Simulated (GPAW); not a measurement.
# GeW (Fm-3m) in GPAW: settings compared

Aim: see how the results for GeW move with the level of theory and the settings. Levels: LDA, PBE. Tasks: relaxation of cell and atoms.

Program: GPAW 26.7.0. These are calculated values, not measurements. Logs are shortened: lines on timing, memory, paths and dates and some standing lists are left out, and cuts for length are marked. The log counts tension as positive stress, the text compression.

**1. Starting point**

The structure is cubic, space group Fm-3m (No. 225). The conventional cell has a = 5.155 Å, b = 5.155 Å, c = 5.155 Å, α = 90.00°, β = 90.00°, γ = 90.00°. Ge (site symmetry m-3m) has 6 W at 2.58 Å as nearest neighbours. Around W (site symmetry m-3m) lie 6 Ge at 2.58 Å.

The cell was built by a generator and needn't be a form met in nature.

**2. Relaxation of cell and atoms, LDA**

File run.py:

```python
from ase import Atoms
from ase.filters import FrechetCellFilter
from ase.io import write
from ase.optimize import BFGS
from gpaw import GPAW, PW

atoms = Atoms(['Ge', 'W'],
              cell=[[0.0, 2.57761, 2.57761],
                    [2.57761, 0.0, 2.57761],
                    [2.57761, 2.57761, 0.0]],
              scaled_positions=[[0.5, 0.5, 0.5],
                                [0.0, 0.0, 0.0]],
              pbc=True)

calc = GPAW(mode=PW(600),
            xc='LDA',
            kpts={'size': (8, 8, 8), 'gamma': True},
            occupations={'name': 'fermi-dirac', 'width': 0.05},
            nbands=19,
            convergence={'density': 1e-05, 'energy': 1e-05},
            maxiter=150,
            txt='gpaw.txt')
atoms.calc = calc
opt = BFGS(FrechetCellFilter(atoms), trajectory='relax.traj', logfile='-')
done = opt.run(fmax=0.02, steps=60)
calc.write('gs.gpw')
write('result.traj', atoms)
print('Converged:', done)
print('Cell:', atoms.cell.cellpar().round(4))
print('Volume:', round(atoms.get_volume(), 4))
print(atoms.get_scaled_positions().round(5))
```

Potentials or basis: the program's PAW data sets (release 1.2.1) made for this functional, pw.

On the command line:

```bash
OMP_NUM_THREADS=1 python run.py
```

gpaw.txt:

```text
__  _  _
 | _ |_)|_||  |
 |__||  | ||/\| - 26.7.0

Input parameters:
  mode=PW(ecut=600.0),
  convergence={'density': 1e-05, 'energy': 1e-05},
  kpts=MonkhorstPack(size=(8, 8, 8), gamma=True),
  maxiter=150,
  nbands=19,
  occupations=Occupations(name='fermi-dirac', width=0.05),
  xc=XC(name='LDA')

Diagonalizing LCAO Hamiltonian
Converting LCAO to pw mode

               Ge

       W

Atoms  # Å, Bohr magnetons
|   | symbol |        x |        y |        z |    initial magnetic moments |
|---|--------|----------|----------|----------|-----------------------------|
| 0 |     Ge | 2.577610 | 2.577610 | 2.577610 | ( 0.0000,  0.0000,  0.0000) |
| 1 |      W | 0.000000 | 0.000000 | 0.000000 | ( 0.0000,  0.0000,  0.0000) |

Unit cell  # Å
| periodic |        x |        y |        z |  lengths |    angles |
|----------|----------|----------|----------|----------|-----------|
|      yes | 0.000000 | 2.577610 | 2.577610 | 3.645291 | 60.000000 |
|      yes | 2.577610 | 0.000000 | 2.577610 | 3.645291 | 60.000000 |
|      yes | 2.577610 | 2.577610 | 0.000000 | 3.645291 | 60.000000 |

Number of symmetries: 48
Symmetry operations  # r_c * U_cc + t_c -> r_c
|    | kind |            matrix            |
|----|------|------------------------------|
|  0 |  σ   |  1, 0, 0,  1, 0,-1,  1,-1, 0 |
|  1 |  C2  |  1, 0, 0,  1,-1, 0,  1, 0,-1 |
|  2 |  E   |  1, 0, 0,  0, 1, 0,  0, 0, 1 |
|  3 |  σ   |  1, 0, 0,  0, 0, 1,  0, 1, 0 |
|  4 |  C4  |  1, 0,-1,  1, 0, 0,  1,-1, 0 |
|  5 |  S6  |  1, 0,-1,  1,-1, 0,  1, 0, 0 |
|  6 |  σ   |  1, 0,-1,  0, 1,-1,  0, 0,-1 |
|  7 |  C3  |  1, 0,-1,  0, 0,-1,  0, 1,-1 |
|  8 |  S6  |  1,-1, 0,  1, 0, 0,  1, 0,-1 |
|  9 |  C4  |  1,-1, 0,  1, 0,-1,  1, 0, 0 |
| 10 |  C3  |  1,-1, 0,  0,-1, 1,  0,-1, 0 |
| 11 |  σ   |  1,-1, 0,  0,-1, 0,  0,-1, 1 |
| 12 |  σ   |  0, 1, 0,  1, 0, 0,  0, 0, 1 |
| 13 |  C4  |  0, 1, 0,  0, 1,-1, -1, 1, 0 |
| 14 |  C3  |  0, 1, 0,  0, 0, 1,  1, 0, 0 |
| 15 |  S6  |  0, 1, 0, -1, 1, 0,  0, 1,-1 |
| 16 |  C2  |  0, 1,-1,  1, 0,-1,  0, 0,-1 |
| 17 |  σ   |  0, 1,-1,  0, 1, 0, -1, 1, 0 |
| 18 |  S4  |  0, 1,-1,  0, 0,-1,  1, 0,-1 |
| 19 |  C4  |  0, 1,-1, -1, 1, 0,  0, 1, 0 |
| 20 |  C3  |  0, 0, 1,  1, 0, 0,  0, 1, 0 |
| 21 |  σ   |  0, 0, 1,  0, 1, 0,  1, 0, 0 |
[... 212 lines left out ...]
No gap
No difference between direct/indirect transitions

Stress tensor  # eV/Ang^3
|         x |         y |         z |
|-----------|-----------|-----------|
|  0.058204 | -0.000000 | -0.000000 |
| -0.000000 |  0.058204 | -0.000000 |
| -0.000000 | -0.000000 |  0.058204 |

Forces  # eV/Ang
|       x |       y |        z |
|---------|---------|----------|
| 0.00000 | 0.00000 | -0.00000 |  # Ge   0
| 0.00000 | 0.00000 |  0.00000 |  # W    1

Interpolating wave functions to new cell

               Ge

       W

Atoms  # Å, Bohr magnetons
|   | symbol |        x |        y |        z |    initial magnetic moments |
|---|--------|----------|----------|----------|-----------------------------|
| 0 |     Ge | 2.559323 | 2.559323 | 2.559323 | ( 0.0000,  0.0000,  0.0000) |
| 1 |      W | 0.000000 | 0.000000 | 0.000000 | ( 0.0000,  0.0000,  0.0000) |

Unit cell  # Å
| periodic |        x |        y |        z |  lengths |    angles |
|----------|----------|----------|----------|----------|-----------|
|      yes | 0.000000 | 2.559323 | 2.559323 | 3.619429 | 60.000000 |
|      yes | 2.559323 | 0.000000 | 2.559323 | 3.619429 | 60.000000 |
|      yes | 2.559323 | 2.559323 | 0.000000 | 3.619429 | 60.000000 |

Number of symmetries: 48
Symmetry operations  # r_c * U_cc + t_c -> r_c
|    | kind |            matrix            |
|----|------|------------------------------|
|  0 |  σ   |  1, 0, 0,  1, 0,-1,  1,-1, 0 |
|  1 |  C2  |  1, 0, 0,  1,-1, 0,  1, 0,-1 |
|  2 |  E   |  1, 0, 0,  0, 1, 0,  0, 0, 1 |
|  3 |  σ   |  1, 0, 0,  0, 0, 1,  0, 1, 0 |
|  4 |  C4  |  1, 0,-1,  1, 0, 0,  1,-1, 0 |
|  5 |  S6  |  1, 0,-1,  1,-1, 0,  1, 0, 0 |
|  6 |  σ   |  1, 0,-1,  0, 1,-1,  0, 0,-1 |
|  7 |  C3  |  1, 0,-1,  0, 0,-1,  0, 1,-1 |
|  8 |  S6  |  1,-1, 0,  1, 0, 0,  1, 0,-1 |
|  9 |  C4  |  1,-1, 0,  1, 0,-1,  1, 0, 0 |
| 10 |  C3  |  1,-1, 0,  0,-1, 1,  0,-1, 0 |
| 11 |  σ   |  1,-1, 0,  0,-1, 0,  0,-1, 1 |
| 12 |  σ   |  0, 1, 0,  1, 0, 0,  0, 0, 1 |
| 13 |  C4  |  0, 1, 0,  0, 1,-1, -1, 1, 0 |
| 14 |  C3  |  0, 1, 0,  0, 0, 1,  1, 0, 0 |
| 15 |  S6  |  0, 1, 0, -1, 1, 0,  0, 1,-1 |
| 16 |  C2  |  0, 1,-1,  1, 0,-1,  0, 0,-1 |
| 17 |  σ   |  0, 1,-1,  0, 1, 0, -1, 1, 0 |
| 18 |  S4  |  0, 1,-1,  0, 0,-1,  1, 0,-1 |
| 19 |  C4  |  0, 1,-1, -1, 1, 0,  0, 1, 0 |
| 20 |  C3  |  0, 0, 1,  1, 0, 0,  0, 1, 0 |
| 21 |  σ   |  0, 0, 1,  0, 1, 0,  1, 0, 0 |
[... 193 lines left out ...]
|        ... |               |           |
|          2 |       -27.511 |     2.000 |
|          3 |       -27.511 |     2.000 |
|          4 |        -1.320 |     2.000 |
|          5 |         9.464 |     2.000 |
|          6 |         9.464 |     2.000 |
|          7 |         9.464 |     2.000 |
[... 9 lines left out ...]
|         17 |        26.435 |     0.000 |
|         18 |        27.003 |     0.000 |

No gap
No difference between direct/indirect transitions

Stress tensor  # eV/Ang^3
|         x |         y |        z |
|-----------|-----------|----------|
|  0.036459 | -0.000000 | 0.000000 |
| -0.000000 |  0.036459 | 0.000000 |
|  0.000000 |  0.000000 | 0.036459 |

Forces  # eV/Ang
|       x |       y |        z |
|---------|---------|----------|
| 0.00000 | 0.00000 |  0.00000 |  # Ge   0
| 0.00000 | 0.00000 | -0.00000 |  # W    1

Interpolating wave functions to new cell

               Ge

       W

Atoms  # Å, Bohr magnetons
|   | symbol |         x |         y |         z |    initial magnetic moments |
|---|--------|-----------|-----------|-----------|-----------------------------|
| 0 |     Ge |  2.530602 |  2.530602 |  2.530602 | ( 0.0000,  0.0000,  0.0000) |
| 1 |      W | -0.000000 | -0.000000 | -0.000000 | ( 0.0000,  0.0000,  0.0000) |

Unit cell  # Å
| periodic |         x |         y |         z |  lengths |    angles |
|----------|-----------|-----------|-----------|----------|-----------|
|      yes | -0.000000 |  2.530602 |  2.530602 | 3.578811 | 60.000000 |
|      yes |  2.530602 | -0.000000 |  2.530602 | 3.578811 | 60.000000 |
|      yes |  2.530602 |  2.530602 | -0.000000 | 3.578811 | 60.000000 |

Number of symmetries: 48
Symmetry operations  # r_c * U_cc + t_c -> r_c
|    | kind |            matrix            |
|----|------|------------------------------|
|  0 |  σ   |  1, 0, 0,  1, 0,-1,  1,-1, 0 |
|  1 |  C2  |  1, 0, 0,  1,-1, 0,  1, 0,-1 |
|  2 |  E   |  1, 0, 0,  0, 1, 0,  0, 0, 1 |
|  3 |  σ   |  1, 0, 0,  0, 0, 1,  0, 1, 0 |
|  4 |  C4  |  1, 0,-1,  1, 0, 0,  1,-1, 0 |
|  5 |  S6  |  1, 0,-1,  1,-1, 0,  1, 0, 0 |
|  6 |  σ   |  1, 0,-1,  0, 1,-1,  0, 0,-1 |
|  7 |  C3  |  1, 0,-1,  0, 0,-1,  0, 1,-1 |
|  8 |  S6  |  1,-1, 0,  1, 0, 0,  1, 0,-1 |
|  9 |  C4  |  1,-1, 0,  1, 0,-1,  1, 0, 0 |
| 10 |  C3  |  1,-1, 0,  0,-1, 1,  0,-1, 0 |
| 11 |  σ   |  1,-1, 0,  0,-1, 0,  0,-1, 1 |
| 12 |  σ   |  0, 1, 0,  1, 0, 0,  0, 0, 1 |
| 13 |  C4  |  0, 1, 0,  0, 1,-1, -1, 1, 0 |
| 14 |  C3  |  0, 1, 0,  0, 0, 1,  1, 0, 0 |
| 15 |  S6  |  0, 1, 0, -1, 1, 0,  0, 1,-1 |
| 16 |  C2  |  0, 1,-1,  1, 0,-1,  0, 0,-1 |
| 17 |  σ   |  0, 1,-1,  0, 1, 0, -1, 1, 0 |
| 18 |  S4  |  0, 1,-1,  0, 0,-1,  1, 0,-1 |
| 19 |  C4  |  0, 1,-1, -1, 1, 0,  0, 1, 0 |
| 20 |  C3  |  0, 0, 1,  1, 0, 0,  0, 1, 0 |
| 21 |  σ   |  0, 0, 1,  0, 1, 0,  1, 0, 0 |
[... 212 lines left out ...]
No gap
No difference between direct/indirect transitions

Stress tensor  # eV/Ang^3
|         x |         y |         z |
|-----------|-----------|-----------|
| -0.002737 | -0.000000 |  0.000000 |
| -0.000000 | -0.002737 | -0.000000 |
|  0.000000 | -0.000000 | -0.002737 |

Forces  # eV/Ang
|        x |        y |        z |
|----------|----------|----------|
| -0.00000 |  0.00000 | -0.00000 |  # Ge   0
|  0.00000 | -0.00000 |  0.00000 |  # W    1

Interpolating wave functions to new cell

               Ge

       W

Atoms  # Å, Bohr magnetons
|   | symbol |         x |         y |         z |    initial magnetic moments |
|---|--------|-----------|-----------|-----------|-----------------------------|
| 0 |     Ge |  2.532535 |  2.532535 |  2.532535 | ( 0.0000,  0.0000,  0.0000) |
| 1 |      W | -0.000000 | -0.000000 | -0.000000 | ( 0.0000,  0.0000,  0.0000) |

Unit cell  # Å
| periodic |        x |        y |         z |  lengths |    angles |
|----------|----------|----------|-----------|----------|-----------|
|      yes | 0.000000 | 2.532535 |  2.532535 | 3.581545 | 60.000000 |
|      yes | 2.532535 | 0.000000 |  2.532535 | 3.581545 | 60.000000 |
|      yes | 2.532535 | 2.532535 | -0.000000 | 3.581545 | 60.000000 |

Number of symmetries: 48
Symmetry operations  # r_c * U_cc + t_c -> r_c
|    | kind |            matrix            |
|----|------|------------------------------|
|  0 |  σ   |  1, 0, 0,  1, 0,-1,  1,-1, 0 |
|  1 |  C2  |  1, 0, 0,  1,-1, 0,  1, 0,-1 |
|  2 |  E   |  1, 0, 0,  0, 1, 0,  0, 0, 1 |
|  3 |  σ   |  1, 0, 0,  0, 0, 1,  0, 1, 0 |
|  4 |  C4  |  1, 0,-1,  1, 0, 0,  1,-1, 0 |
|  5 |  S6  |  1, 0,-1,  1,-1, 0,  1, 0, 0 |
|  6 |  σ   |  1, 0,-1,  0, 1,-1,  0, 0,-1 |
|  7 |  C3  |  1, 0,-1,  0, 0,-1,  0, 1,-1 |
|  8 |  S6  |  1,-1, 0,  1, 0, 0,  1, 0,-1 |
|  9 |  C4  |  1,-1, 0,  1, 0,-1,  1, 0, 0 |
| 10 |  C3  |  1,-1, 0,  0,-1, 1,  0,-1, 0 |
| 11 |  σ   |  1,-1, 0,  0,-1, 0,  0,-1, 1 |
| 12 |  σ   |  0, 1, 0,  1, 0, 0,  0, 0, 1 |
| 13 |  C4  |  0, 1, 0,  0, 1,-1, -1, 1, 0 |
| 14 |  C3  |  0, 1, 0,  0, 0, 1,  1, 0, 0 |
| 15 |  S6  |  0, 1, 0, -1, 1, 0,  0, 1,-1 |
| 16 |  C2  |  0, 1,-1,  1, 0,-1,  0, 0,-1 |
| 17 |  σ   |  0, 1,-1,  0, 1, 0, -1, 1, 0 |
| 18 |  S4  |  0, 1,-1,  0, 0,-1,  1, 0,-1 |
| 19 |  C4  |  0, 1,-1, -1, 1, 0,  0, 1, 0 |
| 20 |  C3  |  0, 0, 1,  1, 0, 0,  0, 1, 0 |
| 21 |  σ   |  0, 0, 1,  0, 1, 0,  1, 0, 0 |
[... 210 lines left out ...]
No gap
No difference between direct/indirect transitions

Stress tensor  # eV/Ang^3
|         x |         y |         z |
|-----------|-----------|-----------|
|  0.000104 | -0.000000 | -0.000000 |
| -0.000000 |  0.000104 | -0.000000 |
| -0.000000 | -0.000000 |  0.000104 |

Forces  # eV/Ang
|       x |        y |        z |
|---------|----------|----------|
| 0.00000 | -0.00000 |  0.00000 |  # Ge   0
| 0.00000 | -0.00000 | -0.00000 |  # W    1

# Writing to gs.gpw (mode='')
```

Run time: 40 s. Hardware: 1 thread of Arm Neoverse V2, shared host; peak memory 0.18 GiB.

What came out:

| Property | Result |
| --- | --- |
| Free energy | -16.3661 eV |
| Relaxed volume | 16.24 Å³/atom |
| Relaxed cell | a = 3.582 Å, b = 3.582 Å, c = 3.582 Å, α = 60.00°, β = 60.00°, γ = 60.00° |
| Space group after relaxing (to 0.05 Å) | Fm-3m (No. 225) |
| Energy gained by relaxing | 27.1 meV/atom |
| Ionic steps | 4 |
| Pressure after relaxing | 0.0 GPa |
| Band gap on the k mesh | none (metal or under the smearing width) |

Step by step:
```csv
step,energy change (eV),largest force (eV/Å),pressure (GPa),volume (Å³)
1,0.0000,0.0000,-9.33,34.25
2,-0.0345,0.0000,-5.84,33.53
3,-0.0540,0.0000,0.44,32.41
4,-0.0541,0.0000,-0.02,32.49
```

Final structure:
```
Ge W
1.0
     0.00000    2.53253    2.53253
     2.53253    0.00000    2.53253
     2.53253    2.53253    0.00000
Ge W
1 1
Cartesian
  2.5325 2.5325 2.5325
  0.0000 0.0000 0.0000
```

Caveat: the real-space grid changes only in steps as the cell moves. Spin-orbit coupling is left out, which matters for the levels of W.

**3. Relaxation of cell and atoms, PBE**

run.py: that of step 2 with these lines changed.

```diff
@@ -15,3 +15,3 @@
 calc = GPAW(mode=PW(600),
-            xc='LDA',
+            xc='PBE',
             kpts={'size': (8, 8, 8), 'gamma': True},
```

Potentials or basis: GPAW PAW data sets (gpaw-data 1.2.1), pw.

On the command line:

```bash
OMP_NUM_THREADS=1 python run.py
```

gpaw.txt:

```text
__  _  _
 | _ |_)|_||  |
 |__||  | ||/\| - 26.7.0

Input parameters:
  mode=PW(ecut=600.0),
  convergence={'density': 1e-05, 'energy': 1e-05},
  kpts=MonkhorstPack(size=(8, 8, 8), gamma=True),
  maxiter=150,
  nbands=19,
  occupations=Occupations(name='fermi-dirac', width=0.05),
  xc=XC(name='PBE')

Diagonalizing LCAO Hamiltonian
Converting LCAO to pw mode

               Ge

       W

Atoms  # Å, Bohr magnetons
|   | symbol |        x |        y |        z |    initial magnetic moments |
|---|--------|----------|----------|----------|-----------------------------|
| 0 |     Ge | 2.577610 | 2.577610 | 2.577610 | ( 0.0000,  0.0000,  0.0000) |
| 1 |      W | 0.000000 | 0.000000 | 0.000000 | ( 0.0000,  0.0000,  0.0000) |

Unit cell  # Å
| periodic |        x |        y |        z |  lengths |    angles |
|----------|----------|----------|----------|----------|-----------|
|      yes | 0.000000 | 2.577610 | 2.577610 | 3.645291 | 60.000000 |
|      yes | 2.577610 | 0.000000 | 2.577610 | 3.645291 | 60.000000 |
|      yes | 2.577610 | 2.577610 | 0.000000 | 3.645291 | 60.000000 |

Number of symmetries: 48
Symmetry operations  # r_c * U_cc + t_c -> r_c
|    | kind |            matrix            |
|----|------|------------------------------|
|  0 |  σ   |  1, 0, 0,  1, 0,-1,  1,-1, 0 |
|  1 |  C2  |  1, 0, 0,  1,-1, 0,  1, 0,-1 |
[... 528 lines left out ...]
| 0 |     Ge |  2.579855 | 2.579855 |  2.579855 | ( 0.0000,  0.0000,  0.0000) |
| 1 |      W | -0.000000 | 0.000000 | -0.000000 | ( 0.0000,  0.0000,  0.0000) |

Unit cell  # Å
| periodic |         x |        y |        z |  lengths |    angles |
|----------|-----------|----------|----------|----------|-----------|
|      yes | -0.000000 | 2.579855 | 2.579855 | 3.648466 | 60.000000 |
|      yes |  2.579855 | 0.000000 | 2.579855 | 3.648466 | 60.000000 |
|      yes |  2.579855 | 2.579855 | 0.000000 | 3.648466 | 60.000000 |

Number of symmetries: 48
Symmetry operations  # r_c * U_cc + t_c -> r_c
|    | kind |            matrix            |
|----|------|------------------------------|
|  0 |  σ   |  1, 0, 0,  1, 0,-1,  1,-1, 0 |
|  1 |  C2  |  1, 0, 0,  1,-1, 0,  1, 0,-1 |
|  2 |  E   |  1, 0, 0,  0, 1, 0,  0, 0, 1 |
|  3 |  σ   |  1, 0, 0,  0, 0, 1,  0, 1, 0 |
|  4 |  C4  |  1, 0,-1,  1, 0, 0,  1,-1, 0 |
|  5 |  S6  |  1, 0,-1,  1,-1, 0,  1, 0, 0 |
|  6 |  σ   |  1, 0,-1,  0, 1,-1,  0, 0,-1 |
|  7 |  C3  |  1, 0,-1,  0, 0,-1,  0, 1,-1 |
|  8 |  S6  |  1,-1, 0,  1, 0, 0,  1, 0,-1 |
[... 171 lines left out ...]
SCF iterations
|iter     | |      energy | eigst |  dens |
|---------|-|-------------|-------|-------|
|iter:   1| |  -14.320068 | -3.64 |       |
|iter:   2| |  -14.320043 | -6.32 | -2.98 |
|iter:   3| |  -14.319973c| -5.56 | -3.03 |
|iter:   4| |  -14.319971c| -7.15 | -3.69 |
|iter:   5| |  -14.319973c| -7.41c| -4.05 |
|iter:   6| |  -14.319973c| -8.39c| -4.50 |
|iter:   7| |  -14.319973c|-10.03c| -5.69c|

Converged in 7 steps
Energy contributions relative to reference atoms: (reference = -495869.309508)

Energy contributions:
  Kinetic:          18.627808
  Coulomb:         -16.581964
  Zero:             -0.068135
  External:          0.000000
  Xc:              -16.284479
  Entropy:          -0.026407
  Spinorbit:         0.000000
  ----------------------------
  Free energy:     -14.333176
  Extrapolated:    -14.319973
[... 30 lines left out ...]
Stress tensor  # eV/Ang^3
|         x |         y |         z |
|-----------|-----------|-----------|
| -0.000005 |  0.000000 | -0.000000 |
|  0.000000 | -0.000005 |  0.000000 |
| -0.000000 |  0.000000 | -0.000005 |

Forces  # eV/Ang
|        x |       y |       z |
|----------|---------|---------|
|  0.00000 | 0.00000 | 0.00000 |  # Ge   0
| -0.00000 | 0.00000 | 0.00000 |  # W    1

# Writing to gs.gpw (mode='')
```

stdout:

```text
Step          Energy          fmax
BFGS:    0      -14.333024        0.048551
BFGS:    1      -14.333114        0.029214
BFGS:    2      -14.333176        0.000080
Converged: True
Cell: [ 3.6485  3.6485  3.6485 60.     60.     60.    ]
Volume: 34.3412
[[0.5 0.5 0.5]
 [0.  0.  0. ]]
```

It took 29 s on 1 thread of Arm Neoverse V2, shared host; peak memory 0.17 GiB.

Results:

```
Free energy                            : -14.3332 eV
Relaxed volume                         : 17.17 Å³/atom
Relaxed cell                           : a = 3.648 Å, b = 3.648 Å, c = 3.648 Å, α = 60.00°, β = 60.00°, γ = 60.00°
Space group after relaxing (to 0.05 Å) : Fm-3m (No. 225)
Energy gained by relaxing              : 0.1 meV/atom
Ionic steps                            : 3
Pressure after relaxing                : 0.0 GPa
Band gap on the k mesh                 : none (metal or under the smearing width)
```

The path:
```tsv
step	energy change (eV)	largest force (eV/Å)	pressure (GPa)	volume (Å³)
1	0.0000	0.0000	0.45	34.25
2	-0.0001	0.0000	0.27	34.29
3	-0.0001	0.0000	0.00	34.34
```

Final structure:
```
Ge W
1.0
     0.00000    2.57986    2.57986
     2.57986    0.00000    2.57986
     2.57986    2.57986    0.00000
Ge W
1 1
Direct
  0.50000 0.50000 0.50000
  0.00000 0.00000 0.00000
```

Levels at points of the mesh, in eV from the Fermi level:
| k point | band 6 | band 7 | band 8 | band 9 | band 10 | band 11 | band 12 | band 13 |
| --- | --- | --- | --- | --- | --- | --- | --- | --- |
| (0.00, 0.00, 0.00) | -1.74 | -1.74 | -1.74 | -1.00 | -1.00 | 2.31 | 2.31 | 2.31 |
| (0.50, 0.50, 0.00) | -4.35 | -3.51 | -0.54 | -0.54 | -0.02 | 1.04 | 1.04 | 1.41 |
| (0.50, 0.50, 0.50) | -7.10 | -3.83 | -3.83 | 0.39 | 0.39 | 1.12 | 4.49 | 7.42 |

Caveat: the real-space grid changes only in steps as the cell moves. The run has no spin-orbit coupling, so splittings on W are missing.
